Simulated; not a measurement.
**Manganese, hcp under LDA: ground state and equation of state**

What does LDA give for manganese in the hcp structure? We relax it, solve it on a dense k-mesh, switch on spin-orbit coupling, then scale the cell to 7 volumes from 88 to 112 % of the relaxed one and try a fit of the equation of state. The start is ferromagnetic. The k-meshes are 14×14×8 for the relaxation; 24×24×13 for the dense run; 15×15×8 for spin-orbit coupling; 17×17×9 for the volumes.

Program: an electronic-structure code. Level of theory: DFT LDA (PW92), plane waves (420 eV) with PAW, scalar-relativistic; PBE-made PAW files. These are calculated values, not measurements.

### 1 The system as given

The structure is hexagonal, space group P6_3/mmc (No. 194). The conventional cell has a = 2.552 Å, b = 2.552 Å, c = 4.167 Å, α = 90.00°, β = 90.00°, γ = 120.00°. Around Mn (site symmetry -6m2) lie 12 Mn at 2.55 Å.

Structure file:

```xyz
2
Lattice="2.5518 0.0000 0.0000 -1.2759 2.2099 0.0000 0.0000 0.0000 4.1671" Properties=species:S:1:pos:R:3 pbc="T T T"
Mn    0.0000    1.4733    1.0418
Mn    1.2759    0.7366    3.1253
```

The atoms start with moments of +3 ×2 μB.

### 2 Relaxing cell and atoms

File input.yaml:

```yaml
crystal:
  lattice:
    - [2.5517868831, 0.0, 0.0]
    - [-1.2758934415, 2.2099122658, 0.0]
    - [0.0, 0.0, 4.1670679801]
  atoms:
    - { symbol: Mn, position: [0.3333333333, 0.6666666667, 0.25], spin: 3.0 }
    - { symbol: Mn, position: [0.6666666667, 0.3333333333, 0.75], spin: 3.0 }
hamiltonian:
  xc: lda
  pseudopotentials:
    kind: paw
    paw:
      Mn: "pseudopotentials/Mn.paw"
basis:
  ecutwfc: 420
  fft_grid_basis: typed
kpoints:
  mp_grid: { grid: [14, 14, 8], shift: [0, 0, 0] }
magnetization:
  spin_polarized: true
scf:
  occupations: { method: fermi_dirac, width: 0.05 }
relax:
  max_steps: 60
  f_tol: 0.01
  cell: {}
```

Run with:

```sh
> dft run input.yaml --threads 2 --pin off --max-ram 5120MiB --backend cpu --events-out ev --progress --plain --runs-dir out
```

The log of the run:

```text
Warning: <dir> the record states the generating functional pbe (its physics header spells it `PBE`), which answers neither for hamiltonian.xc's functional nor for the lda family's — results may be inconsistent (PPs are generated against a specific XC)
Warning: RAYON_NUM_THREADS=2 ignored (pool sized by the plan → 2); use --threads N
Engine: dft, x86_64-unknown-linux-gnu
Pseudopotentials: kind: paw
Pseudopotential: Mn, paw, valence charge 15, recommended cutoff 420 eV (normal), <dir>
Functional definition: SPW92
  exchange = slater_x
  correlation = pw_c
Crystal: 2 atoms, lattice volume = 23.499 Å³
Basis set: ecut = 420 eV, 463 PW (Γ)
Bands: 22, of which v1, the nominal top of the filled ones, is band 15 counted from 1 (14 counted from 0)
Symmetry: 24 space group operations
Space group: P63/mmc (ITA 194), of the structure as read, at distance tolerance 2.9e-5 Å
Magnetic group: BNS 194.263 (UNI 1493), of the structure as read, at distance tolerance 2.9e-5 Å
k-points: 120 of 1568
Non-local potential: Mn, projectors of the file, l = 0: 3, l = 1: 2, l = 2: 3, l = 3: 1
PAW form: soft (Blöchl's): semilocal exchange-correlation on the pseudo side does not see the compensation charge
PAW frozen core: Mn, regenerated for the run's functional, and the local potential with it (the file was generated under x = pbe(κ = 0.804, μ = 0.2195149727645171), c = pbe(β = 0.06672455060314922))
PAW one-centre angular grid: Mn, 590 points (default); XC on 64 Gauss nodes
Initial density: superposition of atomic densities (chi_scale 0.1, normalization cell)
Starting moments: Σ|m| = 6 μB on 2 of 2 sites
Initial wavefunctions: pseudopotential atomic-orbital guess
Functional: x = slater, c = lda
SCF iter   1: F=—  HF=-7681.142756 eV  |F-HF|=—  |Δ(HF+E_count)|=         —  Δρ=1.29e-1 (↑1.29e-1 ↓3.81e-2)  dr2=3.30e0  dr2_m=9.20e-1  M=4.458 μB ∫|m|=4.473 μB  β_m=0.30  ethr=3.10e-3  ⟨swp⟩=3.4  Hψ=18548  notcnv=0
Mixer restart at iter 1: flushing history
preconditioner: auto → none  [metal: Δε(μ)=0.005 eV  Ē_g=7.628 eV  σ=0.050 eV  W_gap=0.03  n_scr=2 (ndim 8)  ℏωp=28.7 eV  f_vac=0.000  D(μ)=4.47/eV (n_scr^D=84)  sad-step TF]
SCF iter   2: F=—  HF=-7680.009663 eV  |F-HF|=—  |Δ(HF+E_count)|=    1.13e0  Δρ=5.79e-2 (↑5.79e-2 ↓2.62e-2)  dr2=4.62e-1  dr2_m=3.10e-1  M=4.541 μB ∫|m|=4.553 μB  β_m=0.41  ethr=3.10e-3  ⟨swp⟩=3.0  Hψ=10802  notcnv=0  defer=240
SCF iter   3: F=—  HF=-7680.689599 eV  |F-HF|=—  |Δ(HF+E_count)|=   6.80e-1  Δρ=3.04e-2 (↑2.63e-2 ↓3.04e-2)  dr2=8.34e-3  dr2_m=1.68e-1  M=4.289 μB ∫|m|=4.303 μB  β_m=0.70  ethr=1.54e-3  ⟨swp⟩=2.2  Hψ=7573  notcnv=0  defer=241
SCF iter   4: F=—  HF=-7684.039288 eV  |F-HF|=—  |Δ(HF+E_count)|=         —  Δρ=2.48e-1 (↑2.48e-1 ↓2.04e-1)  dr2=3.75e-1  dr2_m=1.10e1  M=0.323 μB ∫|m|=0.346 μB  β_m=1.00  ethr=2.78e-5  ⟨swp⟩=2.9  Hψ=11584  notcnv=0  defer=235
Mixer restart at iter 4: flushing history
SCF iter   5: F=—  HF=-7683.235954 eV  |F-HF|=—  |Δ(HF+E_count)|=   8.03e-1  Δρ=8.09e-2 (↑6.76e-2 ↓8.09e-2)  dr2=3.43e0  dr2_m=1.04e-2  M=0.263 μB ∫|m|=0.266 μB  β_m=0.70  ethr=1.67e-4  ⟨swp⟩=3.9  Hψ=14219  notcnv=0  defer=254
SCF iter   6: F=—  HF=-7684.832849 eV  |F-HF|=—  |Δ(HF+E_count)|=    1.60e0  Δρ=1.23e-1 (↑1.23e-1 ↓9.49e-2)  dr2=7.19e0  dr2_m=4.77e-2  M=0.050 μB ∫|m|=0.054 μB  β_m=0.34  ethr=1.67e-4  ⟨swp⟩=4.0  Hψ=17350  notcnv=0  defer=125
SCF iter   7: F=—  HF=-7682.481901 eV  |F-HF|=—  |Δ(HF+E_count)|=    2.35e0  Δρ=4.60e-2 (↑4.60e-2 ↓2.26e-2)  dr2=6.91e-1  dr2_m=3.36e-2  M=0.063 μB ∫|m|=0.068 μB  β_m=0.75  ethr=1.67e-4  ⟨swp⟩=3.9  Hψ=14410  notcnv=0  defer=292
SCF iter   8: F=—  HF=-7682.223788 eV  |F-HF|=—  |Δ(HF+E_count)|=   2.58e-1  Δρ=7.64e-3 (↑3.94e-3 ↓7.64e-3)  dr2=2.55e-3  dr2_m=7.13e-3  M=0.037 μB ∫|m|=0.039 μB  β_m=0.87  ethr=1.67e-4  ⟨swp⟩=3.1  Hψ=12732  notcnv=0  defer=266
SCF iter   9: F=—  HF=-7682.223732 eV  |F-HF|=—  |Δ(HF+E_count)|=   5.60e-5  Δρ=3.67e-3 (↑1.57e-3 ↓3.67e-3)  dr2=8.93e-4  dr2_m=1.43e-3  M=-0.014 μB ∫|m|=0.014 μB  β_m=0.82  ethr=8.50e-6  ⟨swp⟩=2.3  Hψ=9641  notcnv=0  defer=225
SCF iter  10: F=—  HF=-7682.223320 eV  |F-HF|=—  |Δ(HF+E_count)|=   4.13e-4  Δρ=6.37e-4 (↑1.83e-4 ↓6.37e-4)  dr2=3.98e-5  dr2_m=3.34e-5  M=-0.003 μB ∫|m|=0.003 μB  β_m=0.86  ethr=2.98e-6  ⟨swp⟩=1.5  Hψ=6070  notcnv=0  defer=225
SCF iter  11: F=—  HF=-7682.223304 eV  |F-HF|=—  |Δ(HF+E_count)|=   1.56e-5  Δρ=1.03e-4 (↑8.83e-5 ↓1.03e-4)  dr2=5.57e-8  dr2_m=1.94e-6  M=-0.001 μB ∫|m|=0.001 μB  β_m=0.83  ethr=1.33e-7  ⟨swp⟩=2.0  Hψ=6623  notcnv=0  defer=225
SCF iter  12: F=—  HF=-7682.223304 eV  |F-HF|=—  |Δ(HF+E_count)|=   3.90e-8  Δρ=3.42e-5 (↑3.42e-5 ↓1.20e-5)  dr2=1.15e-7  dr2_m=1.06e-7  M=-0.000 μB ∫|m|=0.000 μB  β_m=0.92  ethr=1.86e-10  ⟨swp⟩=2.1  Hψ=8807  notcnv=0  defer=225
SCF iter  13: F=—  HF=-7682.223304 eV  |F-HF|=—  |Δ(HF+E_count)|=   8.98e-8  Δρ=7.62e-6 (↑7.62e-6 ↓2.96e-6)  dr2=4.83e-9  dr2_m=5.67e-9  M=-0.000 μB ∫|m|=0.000 μB  β_m=0.96  ethr=1.86e-10  ⟨swp⟩=2.2  Hψ=8004  notcnv=0  defer=225
SCF iter  14: F=—  HF=-7682.223304 eV  |F-HF|=—  |Δ(HF+E_count)|=   2.70e-9  Δρ=1.16e-7 (↑8.00e-8 ↓1.16e-7)  dr2=1.71e-12  dr2_m=1.24e-12  M=-0.000 μB ∫|m|=0.000 μB  β_m=0.98  ethr=1.61e-11  ⟨swp⟩=2.1  Hψ=7530  notcnv=0  defer=225
SCF iter  15: F=-7682.223304 eV  HF=-7682.223304 eV  |F-HF|=9.09e-13  |Δ(HF+E_count)|=  1.82e-12  Δρ=5.98e-8 (↑5.98e-8 ↓5.24e-8)  dr2=1.91e-12  dr2_m=7.41e-15  M=-0.000 μB ∫|m|=0.000 μB  ethr=1.00e-12  ⟨swp⟩=1.1  Hψ=11547  notcnv=0
WARN: the starting moments were not kept: the SCF closed with an absolute magnetisation of 5.1e-8 μB, where they sum to 6 μB in size (2 sites). That is at most 0.1 of that sum. Measured as dr2_m measures the in/out step, that magnetisation stands 2.2e-15 eV from none, at or under the dr2_threshold of 1.0e-7 eV: it is no larger than a step whose dr2_m would equal this threshold. The system may hold no moment; this SCF shows only that its start led to no more than that. To try another start: raise the starting moments (crystal.atoms[].spin, magnetization.per_species, magnetization.initial_magnetization, or on a non-collinear deck that types none of these the spinor_matrix: blocks that start its atoms; where the total moment is fixed, keep their sum and leave initial_magnetization as it is; typed ones take the place of any that the run laid by itself, positive ones on a crystal's lanthanoids without a Hubbard term where scf.initial_density.shell_occupations: [] is typed) or, if the notice of its spin-set hold's release reads "site moments contracting" or "site moments show no strong build", lengthen the hold (scf.mixing.spin_hold: { on: { confirm: 4 } }). Each may lead to a state that holds a moment. A second SCF, from the converged charge density, with the starting moments and any scf.initial_density.shell_occupations laid on it anew, would have followed, and was not run: the deck does not ask for one (magnetization.retry_lost_moments is false, the default). To let it run, set magnetization.retry_lost_moments: true and run the deck again, where that key's refused combinations let it; where memory then withholds it, that run's warning says so.
SCF 1 converged in 15 iterations: F = -7682.223304 eV  dr2 = 1.91e-12
relax step   1: F+E_penalty+E_count = -7682.22330408 eV  Δ(F+E_penalty+E_count) = +0.000e0 eV  max|allowed force component| = 9.975e-18 eV/Å  Δτ_max = 0.0000 Å  P = -36.892 GPa  Ω = 23.499 Å³  (15 SCF iters, dr2 threshold 1.00e-7 eV, accepted)
[... from here on, the SCF cycles and remarks between the steps are left out ...]
relax step   2: F+E_penalty+E_count = -7682.66303824 eV  Δ(F+E_penalty+E_count) = -4.397e-1 eV  max|allowed force component| = 5.089e-17 eV/Å  Δτ_max = 0.0000 Å  P = -8.819 GPa  Ω = 20.659 Å³  energy of the carried Pulay correction = +1.512e-3 eV  (10 SCF iters, dr2 threshold 2.00e-7 eV, accepted)
relax step   3: F+E_penalty+E_count = -7682.67844435 eV  Δ(F+E_penalty+E_count) = -1.541e-2 eV  max|allowed force component| = 4.915e-18 eV/Å  Δτ_max = 0.0000 Å  P = +3.080 GPa  Ω = 19.901 Å³  energy of the carried Pulay correction = +1.949e-3 eV  (10 SCF iters, dr2 threshold 2.00e-7 eV, accepted)
relax step   4: F+E_penalty+E_count = -7682.68005927 eV  Δ(F+E_penalty+E_count) = -1.615e-3 eV  max|allowed force component| = 1.619e-17 eV/Å  Δτ_max = 0.0000 Å  P = -0.037 GPa  Ω = 20.085 Å³  energy of the carried Pulay correction = +1.842e-3 eV  (8 SCF iters, dr2 threshold 2.00e-7 eV, accepted)
relax step   5: F+E_penalty+E_count = -7682.68007337 eV  Δ(F+E_penalty+E_count) = -1.410e-5 eV  max|allowed force component| = 3.932e-17 eV/Å  Δτ_max = 0.0000 Å  P = +0.003 GPa  Ω = 20.083 Å³  energy of the carried Pulay correction = +1.843e-3 eV  (5 SCF iters, dr2 threshold 1.01e-7 eV, accepted)
relax step   6: F+E_penalty+E_count = -7682.68007408 eV  Δ(F+E_penalty+E_count) = -7.080e-7 eV  max|allowed force component| = 4.944e-17 eV/Å  Δτ_max = 0.0000 Å  P = +0.000 GPa  Ω = 20.083 Å³  energy of the carried Pulay correction = +1.843e-3 eV  (5 SCF iters, dr2 threshold 9.07e-9 eV, accepted)
relax step   7: F+E_penalty+E_count = -7682.67915972 eV  Δ(F+E_penalty+E_count) = +9.144e-4 eV  max|allowed force component| = 5.262e-17 eV/Å  Δτ_max = 0.0000 Å  P = -0.060 GPa  Ω = 20.083 Å³  stress off target by 6.24e-2 GPa  SCF on the basis re-selected at this cell (its energy is not comparable with the rows above)  (9 SCF iters)
relax step   8: F+E_penalty+E_count = -7682.67916244 eV  Δ(F+E_penalty+E_count) = -2.725e-6 eV  max|allowed force component| = 1.156e-17 eV/Å  Δτ_max = 0.0000 Å  P = -0.001 GPa  Ω = 20.080 Å³  energy of the carried Pulay correction = +2.041e-6 eV  (6 SCF iters, dr2 threshold 9.74e-9 eV, accepted)
relax step   9: F+E_penalty+E_count = -7682.67916012 eV  Δ(F+E_penalty+E_count) = +2.317e-6 eV  max|allowed force component| = 1.735e-17 eV/Å  Δτ_max = 0.0000 Å  P = -0.001 GPa  Ω = 20.080 Å³  stress off target by 1.35e-3 GPa  SCF on the basis re-selected at this cell (its energy is not comparable with the rows above)  (6 SCF iters)
basis re-selected at this cell: Δ(F+E_penalty+E_count) = +2.317e-6 eV, ΔP = -0.000 GPa vs the last step (what re-selecting the basis moved, of the pressure what is left beyond the Pulay correction that the steps carried, after the strain that the cell walked since its last selection, with what the two solves' SCF thresholds leave and, on support functions, any second-order correction that the steps lacked; it is no measure of the basis error at this ecutwfc). This SCF's stress stands 1.35e-3 GPa from its target on what of the cell is left free (relax.cell.stress_tol is 5.00e-2 GPa) and its largest allowed force component is 1.73e-17 eV/Å (relax.f_tol is 1.00e-2 eV/Å): within both
SCF converged after 6 iterations
Magnetization: -0.0000 μB (15.0000 up, 15.0000 down)
Absolute magnetization: 0.0000 μB (∫|ρ↑−ρ↓|, with the PAW one-centre terms)
Spin contamination: 0.0000 ħ² per cell (⟨S²⟩ above its minimum at these occupations)
Per-site moments (μB) at R_I (Å): [(-1.799912036664007e-8, 0.9951614113875822), (-1.7999120310057677e-8, 0.9951614113875822)]
Free energy (F): -7682.679160 eV
Harris-Foulkes:  -7682.679160 eV  (|F-HF|=1.82e-12)
Internal energy: -7682.659889 eV  (E = F + TS)
E sigma→0 (E₀):  -7682.669524 eV
Entropy (-TS):   -0.019271 eV (-9.636 meV/atom)
Fermi energy:    21.465679 eV
--- Per-component energies (eV) ---
  E_band       = -271.545666
  E_kinetic    = 622.699063
  E_local      = -2989.599436  (includes V_loc(G=0)·N_el)
  E_nonlocal   = 481.345414
  E_hartree    = 1249.509025
  E_xc         = -232.496284
  E_vxc        = -299.335036  (∫ρ·V_xc dr)
  E_paw        = -2477.392735  (= ΣΔE_a)
  E_vpaw       = -585.673642  (= ΣTr[D̂ρ^β])
  E_aug_tail   = -0.000020  (compensation charges beyond the density's cutoff)
  E_ewald      = -4337.492821
  E_core_change = 0.767906  (= ΣΔE_core)
  E_smearing   = -0.019271  (= −TS)
  E_closure    = 0.000000  (closes the sum)
  Σ components = -7682.679160   (vs F -7682.679160, Δ=0.00e0)
--- Forces (eV/Å), atoms counted from 1 ---
  atom   1  Mn    -0.00000000    -0.00000000     0.00000000
  atom   2  Mn     0.00000000     0.00000000     0.00000000
  max |Σ_I F_I| component: 2.31e-18 eV/Å
--- Stress (GPa, compression-positive) ---
       -0.001184       0.000000       0.000000
        0.000000      -0.001184       0.000000
        0.000000       0.000000      -0.001353
  P = ⅓ Tr σ = -0.0012 GPa (-0.012 kbar)
--- Relaxed structure (7 steps of the walk, 7 accepted, 2 SCFs on fresh bases) ---
  F+E_penalty+E_count = -7682.67916012 eV   max|allowed force component| = 1.735e-17 eV/Å   (the final SCF, on the basis selected at the relaxed cell)
  cell:  # Å, volume = 20.0796 Å³
    - [2.430537244315496, -2.7495890406616167e-11, 5.71935374311486e-35]
    - [-1.215268622133936, 2.104906998435192, 1.9526454860883484e-33]
    - [9.339704666745681e-35, 3.735881866698275e-33, 3.9248165260297787]
  atoms:
    - { symbol: Mn, position: [0.3333333333333333, 0.6666666666666666, 0.24999999999999997] }
    - { symbol: Mn, position: [0.6666666666666667, 0.3333333333333333, 0.7499999999999999] }
```

Wall time 45 s (2 threads of Intel Xeon Platinum 8488C (Sapphire Rapids), shared host); peak memory 0.4 GiB.

Step by step:

| step | energy change (meV/atom) | largest force (eV/Å) | pressure (GPa) | volume (Å³/atom) |
| --- | --- | --- | --- | --- |
| 1 | 0.00 | 0.0000 | -36.89 | 11.750 |
| 2 | -219.87 | 0.0000 | -8.82 | 10.330 |
| 3 | -227.57 | 0.0000 | 3.08 | 9.951 |
| 4 | -228.38 | 0.0000 | -0.04 | 10.043 |
| 5 | -228.38 | 0.0000 | 0.00 | 10.042 |
| 6 | -228.38 | 0.0000 | 0.00 | 10.042 |
| 7 | -227.93 | 0.0000 | -0.06 | 10.042 |
| 8 | -227.93 | 0.0000 | 0.00 | 10.040 |
| 9 | -227.93 | 0.0000 | 0.00 | 10.040 |

Steps that repeat a cell are solved on a basis chosen anew, so their changes of energy are no gain of the relaxation.

Changes in the cell that was computed:

|  | before | after | change |
| --- | --- | --- | --- |
| a (Å) | 2.552 | 2.431 | -4.8 % |
| b (Å) | 2.552 | 2.431 | -4.8 % |
| c (Å) | 4.167 | 3.925 | -5.8 % |
| volume (Å³/atom) | 11.750 | 10.040 | -14.6 % |
| shortest distance (Å) | 2.552 | 2.413 | -5.5 % |
| space group (spins left aside) | P6_3/mmc | P6_3/mmc | same |

### 3 Single point on a dense mesh

File input.yaml:

```yaml
crystal:
  lattice:
    - [2.4305372443, 0.0, 0.0]
    - [-1.2152686221, 2.1049069984, 0.0]
    - [0.0, 0.0, 3.924816526]
  atoms:
    - { symbol: Mn, position: [0.3333333333, 0.6666666667, 0.25], spin: 3.0 }
    - { symbol: Mn, position: [0.6666666667, 0.3333333333, 0.75], spin: 3.0 }
hamiltonian:
  xc: lda
  pseudopotentials:
    kind: paw
    paw:
      Mn: "pseudopotentials/Mn.paw"
basis:
  ecutwfc: 420
  fft_grid_basis: typed
kpoints:
  mp_grid: { grid: [24, 24, 13], shift: [0, 0, 0] }
magnetization:
  spin_polarized: true
scf:
  occupations: { method: fermi_dirac, width: 0.05 }
output:
  write_density: true
  write_potential: true
  elf: true
  volumetric_format: npy
```

Run with:

```sh
> dft run input.yaml --threads 2 --pin off --max-ram 5120MiB --backend cpu --events-out ev --progress --plain --runs-dir out
```

The log of the run, shortened:

```text
Warning: <dir> the record states the generating functional pbe (its physics header spells it `PBE`), which answers neither for hamiltonian.xc's functional nor for the lda family's — results may be inconsistent (PPs are generated against a specific XC)
Warning: RAYON_NUM_THREADS=2 ignored (pool sized by the plan → 2); use --threads N
[...]
[... 3 set-up lines as earlier in the session ...]
[...]
Crystal: 2 atoms, lattice volume = 20.080 Å³
Basis set: ecut = 420 eV, 391 PW (Γ)
Bands: 22, of which v1, the nominal top of the filled ones, is band 15 counted from 1 (14 counted from 0)
[... 1 set-up line as earlier in the session ...]
[...]
WARN: the starting moments were not kept: the SCF closed with an absolute magnetisation of 5.7e-7 μB, where they sum to 6 μB in size (2 sites). That is at most 0.1 of that sum. Measured as dr2_m measures the in/out step, that magnetisation stands 1.6e-13 eV from none, at or under the [...]
SCF converged after 11 iterations
Magnetization: 0.0000 μB (15.0000 up, 15.0000 down)
Absolute magnetization: 0.0000 μB (∫|ρ↑−ρ↓|, with the PAW one-centre terms)
Spin contamination: 0.0000 ħ² per cell (⟨S²⟩ above its minimum at these occupations)
Per-site moments (μB) at R_I (Å): [(2.456231847917696e-7, 0.9951614113797979), (2.456231852728279e-7, 0.9951614113797979)]
Free energy (F): -7682.677538 eV
[...]
E sigma→0 (E₀):  -7682.667131 eV
Entropy (-TS):   -0.020815 eV (-10.407 meV/atom)
Fermi energy:    21.471324 eV
[...]
--- Band table (eV; the first three rows and the last of 854) ---
[... band rows left out ...]
[...]
```

Run time: 25 s. Hardware: 2 threads of Intel Xeon Platinum 8488C (Sapphire Rapids), shared host; peak memory 0.6 GiB.

Density in a lattice plane of the grid's cell (edges 2.43 and 3.92 Å, at 0.333 of the third edge), which holds Mn. It is the smooth density of the valence electrons, not physical close to the nuclei.

Ten even steps from ' ' (0.33 e/Å³) to '@' (25.42 e/Å³):
```
                            
                ......      
              ..--==--::..  
            ..--**%%##++::  
            ..==##@@@@**--..
            ..--**%%##++::  
              ..--==--::..  
                ......      
                            
                            
                            
                            
                            
                            
                            
                            
                            
                            
                            
                            
```
Columns run along the first of these edges and rows up along the second, over one cell in 14 and 20 even steps from the bottom left corner. Atoms in the plane (fractional): Mn at (0.67, 0.75).

### 4 Spin-orbit coupling switched on

File input.yaml:

```yaml
crystal:
  lattice:
    - [2.4305372443, 0.0, 0.0]
    - [-1.2152686221, 2.1049069984, 0.0]
    - [0.0, 0.0, 3.924816526]
  atoms:
    - { symbol: Mn, position: [0.3333333333, 0.6666666667, 0.25], spin: 3.0, spin_axis: [0, 0, 1] }
    - { symbol: Mn, position: [0.6666666667, 0.3333333333, 0.75], spin: 3.0, spin_axis: [0, 0, 1] }
hamiltonian:
  xc: lda
  pseudopotentials:
    kind: paw_fr
    paw:
      Mn: "pseudopotentials/Mn.paw"
basis:
  ecutwfc: 420
  fft_grid_basis: typed
kpoints:
  mp_grid: { grid: [15, 15, 8], shift: [0, 0, 0] }
magnetization:
  noncollinear: true
  spin_orbit: true
scf:
  occupations: { method: fermi_dirac, width: 0.05 }
```

Run with:

```sh
> dft run input.yaml --threads 2 --pin off --max-ram 5120MiB --backend cpu --events-out ev --progress --plain --runs-dir out
```

The log of the run, shortened:

```text
Warning: <dir> the record states the generating functional pbe (its physics header spells it `PBE`), which answers neither for hamiltonian.xc's functional nor for the lda family's — results may be inconsistent (PPs are generated against a specific XC)
Warning: RAYON_NUM_THREADS=2 ignored (pool sized by the plan → 2); use --threads N
[...]
Pseudopotentials: kind: paw_fr
Pseudopotential: Mn, paw_fr, valence charge 15, recommended cutoff 420 eV (normal), <dir>
[... 1 set-up line as earlier in the session ...]
[...]
Crystal: 2 atoms, lattice volume = 20.080 Å³
Basis set: ecut = 420 eV, 391 PW (Γ)
Bands: 38, of which v1, the nominal top of the filled ones, is band 30 counted from 1 (29 counted from 0)
[...]
WARN: the starting moments were not kept: the SCF closed with an absolute magnetisation of 2.4e-6 μB, where they sum to 6 μB in size (2 sites). That is at most 0.1 of that sum. Measured as dr2_m measures the in/out step, that magnetisation stands 4.0e-12 eV from none, at or under the [...]
SCF converged after 19 iterations
Magnetization: |M| = 0.0000 μB,  M = (-0.0000, +0.0000, -0.0000) μB
Absolute magnetization: 0.0000 μB (∫|m|, with the PAW one-centre terms)
  site 0: m = (-0.0000, -0.0000, -0.0000) μB, |m| = 0.0000 μB  (R = 1.00 Å)
  site 1: m = (+0.0000, +0.0000, -0.0000) μB, |m| = 0.0000 μB  (R = 1.00 Å)
Free energy (F): -7682.975806 eV
[...]
E sigma→0 (E₀):  -7682.965037 eV
Entropy (-TS):   -0.021538 eV (-10.769 meV/atom)
Fermi energy:    21.459041 eV
[...]
```

Wall time 32 s (2 threads of Intel Xeon Platinum 8488C (Sapphire Rapids), shared host); peak memory 0.53 GiB.

With and without spin-orbit coupling:

|  | scalar-relativistic | with spin-orbit coupling |
| --- | --- | --- |
| k-mesh | 24×24×13 | 15×15×8 |
| gap on the mesh | none (levels filled in part) | none (levels filled in part) |
| magnetic state | non-magnetic | non-magnetic |

The meshes differ, so small differences between the columns need not come from spin-orbit coupling.

(Continued in part 2 of 2.)
